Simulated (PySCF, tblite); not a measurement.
# CH5BO2: bond homolysis, EPR parameters

Aim: compute the bond homolysis, EPR parameters of CH5BO2 (`CB(O)O`).

Computed with tblite 0.8.0 and PySCF 2.14.0 and routines of our own; the level stands in each step. Atoms count from 0.

### Step 1. The system as given

9 atoms, charge 0, multiplicity 1; geometry from: start built from the parent or by distance geometry.

### Step 2. Optimising the geometry with GFN2-xTB

What the job is given:

```
{"job": {"kind": "relax", "xc": "GFN2-xTB", "basis": "xTB"}, "charge": 0, "multiplicity": 1}
C     -1.055000    -0.119700    -0.093800
B      0.492400     0.111600    -0.221400
O      1.377400    -1.039600    -0.565700
O      1.053700     1.128300     0.692000
H     -1.527600     0.875600    -0.301500
H     -1.380500    -0.830100    -0.890300
H     -1.357800    -0.431300     0.918600
H      1.319400    -1.638400     0.222200
H      1.105100     1.955600     0.189400
```

The run is started by

```
> OMP_NUM_THREADS=1 python redox_run.py task.json out
```

One launch serves the whole session: the jobs run in the order shown.

What it wrote:

```text
step      E/eV     max force
  0    -382.99956    3.846
  1    -383.41815    2.212
  2    -383.64311    1.717
  3    -383.70157    0.864
  4    -383.76730    0.701
  5    -383.80914    1.045
  6    -383.88852    1.732
  7    -383.94924    1.044
  8    -384.04989    0.687
  9    -384.08967    0.599
 10    -384.14948    0.599
 11    -384.20779    0.649
 12    -384.24433    1.073
 13    -384.27967    1.191
 14    -384.32866    0.613
 15    -384.37646    0.725
 16    -384.41278    0.802
 17    -384.43579    0.870
 18    -384.46024    0.444
 19    -384.47719    0.308
 20    -384.49093    0.275
 21    -384.49619    0.178
 22    -384.50143    0.199
 23    -384.50554    0.195
 24    -384.51008    0.180
 25    -384.51268    0.167
 26    -384.51380    0.083
 27    -384.51447    0.073
 28    -384.51518    0.078
 29    -384.51573    0.079
 30    -384.51604    0.056
 31    -384.51620    0.037
 32    -384.51633    0.035
 33    -384.51645    0.040
 34    -384.51655    0.038
 35    -384.51660    0.026
 36    -384.51664    0.017
 37    -384.51669    0.025
 38    -384.51675    0.031
 39    -384.51680    0.020
 40    -384.51682    0.010
 41    -384.51683    0.009
```

Along the way: (not every step is listed)

```
step  energy from step 0 (eV)  largest force (eV/Å)
   0                   0.0000                3.8458
   1                  -0.4186                2.2123
   2                  -0.6436                1.7170
   3                  -0.7020                0.8636
   4                  -0.7677                0.7013
   5                  -0.8096                1.0452
   6                  -0.8890                1.7323
   7                  -0.9497                1.0442
   8                  -1.0503                0.6869
  10                  -1.1499                0.5991
  12                  -1.2448                1.0729
  14                  -1.3291                0.6133
  16                  -1.4132                0.8018
  18                  -1.4607                0.4444
  20                  -1.4914                0.2747
  22                  -1.5019                0.1991
  24                  -1.5105                0.1797
  26                  -1.5142                0.0832
  28                  -1.5156                0.0777
  30                  -1.5165                0.0557
  32                  -1.5168                0.0353
  34                  -1.5170                0.0383
  36                  -1.5171                0.0172
  37                  -1.5171                0.0248
  38                  -1.5172                0.0310
  39                  -1.5172                0.0195
  40                  -1.5173                0.0100
  41                  -1.5173                0.0091
```

Close pairs (by a distance rule), those that changed most:

```
 bond  before (Å)  after (Å)  change (Å)
B1–O2       1.492      1.353      -0.139
B1–O3       1.478      1.353      -0.125
C0–B1       1.570      1.607      +0.037
O2–H7       0.991      0.955      -0.036
C0–H4       1.121      1.087      -0.034
C0–H5       1.116      1.088      -0.028
O3–H8       0.969      0.955      -0.014
C0–H6       1.102      1.089      -0.013
```

The end geometry stands in the next job.

### Step 3. Vibrational analysis with GFN2-xTB

What the job is given:

```
{"job": {"kind": "ir", "xc": "GFN2-xTB", "basis": "xTB"}, "charge": 0, "multiplicity": 1}
C     -0.961190    -0.077635    -0.071680
B      0.636679     0.059512     0.027071
O      1.457900    -1.013226    -0.054042
O      1.257243     1.246564     0.215107
H     -1.450494     0.868700    -0.289808
H     -1.263905    -0.787141    -0.838796
H     -1.367758    -0.439087     0.871595
H      1.030227    -1.856960    -0.186543
H      0.688420     2.011260     0.276737
```

What it wrote:

```text
mode    cm-1     km/mol
  1     -16.2      0.25
  2     325.1     10.75
  3     410.8      3.47
  4     443.7     39.97
  5     484.3      0.18
  6     559.3    225.00
  7     754.3      1.10
  8     874.4    128.79
  9     876.6     45.65
 10     927.0    208.02
 11     967.9     93.87
 12    1235.8    500.78
 13    1316.1    370.81
 14    1393.3     25.89
 15    1501.3      0.34
 16    1506.7      1.14
 17    3017.8     39.09
 18    3030.2     45.17
 19    3037.3     21.56
 20    3656.1     20.46
 21    3660.6      6.70
ZPE 179.407  H(298)-E 196.226  G(298)-E 105.985 kJ/mol  S 302.67 J/(mol K)
```

Which atoms move in the most intense modes:

```
cm⁻¹  km/mol                               atoms
 559   225.0                    H7 50 %, H8 45 %
 874   128.8  H6 33 %, B1 22 %, C0 18 %, H5 16 %
 877    45.6           H4 35 %, H5 25 %, C0 19 %
 927   208.0  H8 31 %, H7 29 %, O2 15 %, O3 14 %
 968    93.9                    H7 41 %, H8 39 %
1236   500.8           B1 64 %, O2 13 %, O3 12 %
1316   370.8                             B1 70 %
3030    45.2                    H5 66 %, H4 22 %
```

### Step 4. Optimising the geometry at PBE0-D3(BJ)/def2-SVP

Settings changed since step 3:

```diff
@@ -1,2 +1,2 @@
-{"job": {"kind": "ir", "xc": "GFN2-xTB", "basis": "xTB"}, "charge": 0, "multiplicity": 1}
+{"job": {"xc": "PBE0", "basis": "def2-SVP", "d3": "d3bj", "grid": 1, "kind": "geom"}, "charge": 0, "multiplicity": 1}
 C     -0.961190    -0.077635    -0.071680
```

What it wrote:

```text
step   0  E = -216.12669394  max force = 0.018435
step   1  E = -216.12775363  max force = 0.004715
step   2  E = -216.12780607  max force = 0.000560
step   3  E = -216.12777474  max force = 0.005310
step   4  E = -216.12784595  max force = 0.001199
step   5  E = -216.12784719  max force = 0.000273
optimisation converged
```

Run time: 12 s. Hardware: 1 thread of Arm Neoverse V1, shared host.

Along the way:

```
step  energy from step 0 (eV)  largest force component (eV/Å)
   0                   0.0000                          0.9480
   1                  -0.0288                          0.2425
   2                  -0.0303                          0.0288
   3                  -0.0294                          0.2731
   4                  -0.0313                          0.0617
   5                  -0.0314                          0.0140
```

Distances of close pairs at the start and the end, largest changes first:

```
 bond  before (Å)  after (Å)  change (Å)
C0–B1       1.607      1.586      -0.020
C0–H6       1.089      1.104      +0.015
C0–H5       1.088      1.102      +0.014
C0–H4       1.087      1.101      +0.014
B1–O3       1.353      1.361      +0.009
B1–O2       1.353      1.362      +0.008
O3–H8       0.955      0.960      +0.004
O2–H7       0.955      0.960      +0.004
```

The next job starts from the end point, and lists it.

```
                         at the end point                value
  point group (found at 0.08 Å tolerance)                   C1
rotational constants (GHz, main isotopes)  9.563, 8.284, 4.565
                        dipole moment (D)                 2.73
```

### Step 5. Harmonic vibrations (CH5BO2): PBE0-D3(BJ)/def2-SVP

What the job is given:

```
{"job": {"xc": "PBE0", "basis": "def2-SVP", "d3": "d3bj", "grid": 2, "kind": "hessian"}, "charge": 0, "multiplicity": 1}
C     -0.945237    -0.001815     0.011255
B      0.640384     0.015294    -0.032225
O      1.372805    -1.114585    -0.236098
O      1.372508     1.146016     0.163730
H     -1.400693     0.985695    -0.160745
H     -1.376080    -0.697702    -0.726293
H     -1.283320    -0.344309     1.004678
H      0.823778    -1.889934    -0.371361
H      0.821792     1.919461     0.302212
```

What it wrote:

```text
coarse grid: 7448 points
cycle   1  E = -215.9450784345  dE =  3.952e-01  |g| = 8.563e-01  |ddm| = 2.916e+00
cycle   2  E = -215.8266908249  dE =  1.184e-01  |g| = 1.179e+00  |ddm| = 1.519e+00
cycle   3  E = -216.0865076636  dE = -2.598e-01  |g| = 8.668e-02  |ddm| = 9.289e-01
cycle   4  E = -216.0881335990  dE = -1.626e-03  |g| = 2.711e-02  |ddm| = 9.326e-02
cycle   5  E = -216.0883181838  dE = -1.846e-04  |g| = 3.828e-03  |ddm| = 2.520e-02
cycle   6  E = -216.0883211917  dE = -3.008e-06  |g| = 9.427e-04  |ddm| = 4.061e-03
final grid: 71696 points
cycle   7  E = -216.1277613584  dE = -2.217e-05  |g| = 7.434e-03  |ddm| = 1.746e-02
cycle   8  E = -216.1277516251  dE =  9.733e-06  |g| = 1.022e-02  |ddm| = 1.269e-02
cycle   9  E = -216.1277734854  dE = -2.186e-05  |g| = 6.673e-04  |ddm| = 7.272e-03
cycle  10  E = -216.1277735796  dE = -9.420e-08  |g| = 8.689e-05  |ddm| = 5.891e-04
cycle  11  E = -216.1277735812  dE = -1.629e-09  |g| = 2.400e-05  |ddm| = 8.218e-05
cycle  12  E = -216.1277735813  dE = -8.583e-11  |g| = 1.278e-05  |ddm| = 2.474e-05
cycle  13  E = -216.1277735813  dE = -2.944e-11  |g| = 1.900e-06  |ddm| = 9.560e-06
converged SCF energy = -216.1277735813

mode    cm-1
  1     -21.1
  2     343.3
  3     456.9
  4     477.4
  5     489.0
  6     556.2
  7     785.0
  8     846.8
  9     897.9
 10    1008.0
 11    1011.2
 12    1281.9
 13    1393.4
 14    1419.0
 15    1450.2
 16    1490.4
 17    3049.8
 18    3137.1
 19    3151.9
 20    3953.0
 21    3955.6
ZPE 186.469  H(298)-E 202.935  G(298)-E 113.561 kJ/mol  S 299.76 J/(mol K)
```

Wall time 1.9 min (1 thread of Arm Neoverse V1, shared host); peak memory 1.2 GiB.

Zero-point energy 186.47 kJ/mol (xTB gave 179.41). The log holds an imaginary mode, so this geometry is no minimum and the value is not that of one.

### Step 6. Single point (CH5BO2): M06-2X/def2-TZVP

Geometry: PBE0-D3(BJ)/def2-SVP.

Settings changed since step 5:

```diff
@@ -1,2 +1,2 @@
-{"job": {"xc": "PBE0", "basis": "def2-SVP", "d3": "d3bj", "grid": 2, "kind": "hessian"}, "charge": 0, "multiplicity": 1}
+{"job": {"kind": "sp", "xc": "M06-2X", "basis": "def2-TZVP", "grid": 3}, "charge": 0, "multiplicity": 1}
 C     -0.945237    -0.001815     0.011255
```

What it wrote:

```text
coarse grid: 33080 points
cycle   1  E = -216.4148718307  dE =  4.966e-01  |g| = 7.965e-01  |ddm| = 2.069e+00
cycle   2  E = -216.3899536931  dE =  2.492e-02  |g| = 9.349e-01  |ddm| = 9.227e-01
cycle   3  E = -216.5346592000  dE = -1.447e-01  |g| = 5.854e-02  |ddm| = 5.061e-01
cycle   4  E = -216.5352818599  dE = -6.227e-04  |g| = 2.600e-02  |ddm| = 5.312e-02
cycle   5  E = -216.5354440350  dE = -1.622e-04  |g| = 4.289e-03  |ddm| = 1.812e-02
cycle   6  E = -216.5354486170  dE = -4.582e-06  |g| = 7.262e-04  |ddm| = 4.841e-03
final grid: 105368 points
cycle   7  E = -216.5360022815  dE = -3.589e-06  |g| = 1.073e-03  |ddm| = 7.905e-03
cycle   8  E = -216.5360023509  dE = -6.940e-08  |g| = 1.013e-03  |ddm| = 1.427e-03
cycle   9  E = -216.5360025232  dE = -1.723e-07  |g| = 1.260e-04  |ddm| = 5.624e-04
cycle  10  E = -216.5360025257  dE = -2.587e-09  |g| = 6.601e-05  |ddm| = 1.132e-04
converged SCF energy = -216.5360025257
```

It took 9.2 s on 1 thread of Arm Neoverse V1, shared host; peak memory 0.7 GiB.

### Step 7. Relaxing the molecule with GFN2-xTB

This step treats CH4BO radical, labelled `C[B]O` (the label fixes atoms and charge, not where charge and spin sit).

What the job is given:

```
{"job": {"kind": "relax", "xc": "GFN2-xTB", "basis": "xTB"}, "charge": 0, "multiplicity": 2}
C     -0.929000    -0.007900     0.006000
B      0.629700     0.023900    -0.055200
O      1.390000     1.138400     0.166900
H     -1.403200     1.000300    -0.181300
H     -1.379300    -0.701500    -0.715000
H     -1.294300    -0.346000     0.995900
H      0.822200     1.925300     0.291200
```

What it wrote:

```text
step      E/eV     max force
  0    -256.17585    1.742
  1    -256.25343    0.457
  2    -256.26176    0.387
  3    -256.27016    0.307
  4    -256.27643    0.195
  5    -256.27909    0.148
  6    -256.28069    0.125
  7    -256.28218    0.141
  8    -256.28323    0.094
  9    -256.28393    0.079
 10    -256.28447    0.081
 11    -256.28499    0.098
 12    -256.28543    0.094
 13    -256.28573    0.064
 14    -256.28598    0.061
 15    -256.28630    0.088
 16    -256.28667    0.079
 17    -256.28700    0.061
 18    -256.28718    0.041
 19    -256.28724    0.020
 20    -256.28726    0.011
 21    -256.28726    0.008
```

Along the way:

```
step  energy from step 0 (eV)  largest force (eV/Å)
   0                   0.0000                1.7425
   1                  -0.0776                0.4570
   2                  -0.0859                0.3873
   3                  -0.0943                0.3070
   4                  -0.1006                0.1952
   5                  -0.1032                0.1480
   6                  -0.1048                0.1254
   7                  -0.1063                0.1410
   8                  -0.1074                0.0935
   9                  -0.1081                0.0793
  10                  -0.1086                0.0805
  11                  -0.1091                0.0984
  12                  -0.1096                0.0945
  13                  -0.1099                0.0645
  14                  -0.1101                0.0609
  15                  -0.1104                0.0877
  16                  -0.1108                0.0792
  17                  -0.1111                0.0607
  18                  -0.1113                0.0411
  19                  -0.1114                0.0197
  20                  -0.1114                0.0114
  21                  -0.1114                0.0082
```

Close pairs (by a distance rule), those that changed most:

```
 bond  before (Å)  after (Å)  change (Å)
B1–O2       1.367      1.317      -0.051
C0–H3       1.130      1.094      -0.036
C0–B1       1.560      1.595      +0.034
C0–H5       1.108      1.089      -0.019
C0–H4       1.097      1.087      -0.010
O2–H6       0.978      0.969      -0.010
```

The end geometry stands in the next job.

### Step 8. Vibrational analysis with GFN2-xTB

What the job is given:

```
{"job": {"kind": "ir", "xc": "GFN2-xTB", "basis": "xTB"}, "charge": 0, "multiplicity": 2}
C     -0.967547    -0.023801    -0.000763
B      0.625289     0.044371    -0.034526
O      1.344662     1.131495     0.150745
H     -1.414643     0.957971    -0.180882
H     -1.392693    -0.717917    -0.720808
H     -1.295146    -0.354847     0.983679
H      0.936100     1.995176     0.311011
```

What it wrote:

```text
mode    cm-1     km/mol
  1      31.6     11.43
  2     352.5      7.58
  3     572.2    131.83
  4     805.3     79.63
  5     843.5     44.63
  6     854.4     92.85
  7     996.9    191.84
  8    1332.5    208.03
  9    1373.1      1.86
 10    1481.9      0.64
 11    1500.2      2.12
 12    2931.9     63.88
 13    3012.5     31.40
 14    3039.3     29.14
 15    3279.4     62.29
ZPE 134.024  H(298)-E 148.356  G(298)-E 65.006 kJ/mol  S 279.56 J/(mol K)
```

The strongest bands and the atoms that carry them (share of the mass-weighted mode):

```
cm⁻¹  km/mol                               atoms
 572   131.8           H6 65 %, O2 13 %, H5 10 %
 805    79.6           H5 36 %, C0 23 %, B1 15 %
 844    44.6  C0 25 %, H6 19 %, H4 18 %, O2 16 %
 854    92.8  H6 38 %, H4 25 %, H3 20 %, C0 11 %
 997   191.8  B1 37 %, H6 22 %, H3 15 %, C0 15 %
1332   208.0                    B1 63 %, O2 29 %
2932    63.9                             H3 93 %
3279    62.3                             H6 95 %
```

### Step 9. Optimising the geometry at PBE0-D3(BJ)/def2-SVP

This step treats CH₄BO radical, labelled `C[B]O` (the label fixes atoms and charge, not where charge and spin sit).

Settings changed since step 8:

```diff
@@ -1,2 +1,2 @@
-{"job": {"kind": "ir", "xc": "GFN2-xTB", "basis": "xTB"}, "charge": 0, "multiplicity": 2}
+{"job": {"xc": "PBE0", "basis": "def2-SVP", "d3": "d3bj", "grid": 1, "kind": "geom"}, "charge": 0, "multiplicity": 2}
 C     -0.967547    -0.023801    -0.000763
```

What it wrote:

```text
step   0  E = -140.29576795  max force = 0.023827
step   1  E = -140.29763363  max force = 0.006517
step   2  E = -140.29778358  max force = 0.001883
step   3  E = -140.29782334  max force = 0.000632
step   4  E = -140.29782627  max force = 0.000399
optimisation converged
```

It took 7.4 s on 1 thread of Arm Neoverse V1, shared host.

The steps of the relaxation:

```
step  energy from step 0 (eV)  largest force component (eV/Å)
   0                   0.0000                          1.2252
   1                  -0.0508                          0.3351
   2                  -0.0548                          0.0968
   3                  -0.0559                          0.0325
   4                  -0.0560                          0.0205
```

Distances of close pairs at the start and the end, largest changes first:

```
 bond  before (Å)  after (Å)  change (Å)
C0–B1       1.595      1.565      -0.030
B1–O2       1.317      1.334      +0.017
C0–H5       1.089      1.103      +0.014
C0–H4       1.087      1.101      +0.014
C0–H3       1.094      1.107      +0.013
O2–H6       0.969      0.971      +0.002
```

The end geometry stands in the next job.

```
                         at the end point                 value
  point group (found at 0.08 Å tolerance)                    C1
rotational constants (GHz, main isotopes)  66.056, 8.505, 7.903
                        dipole moment (D)                  2.38
                                     ⟨S²⟩                 0.752
```

(Continued in part 2 of 4.)
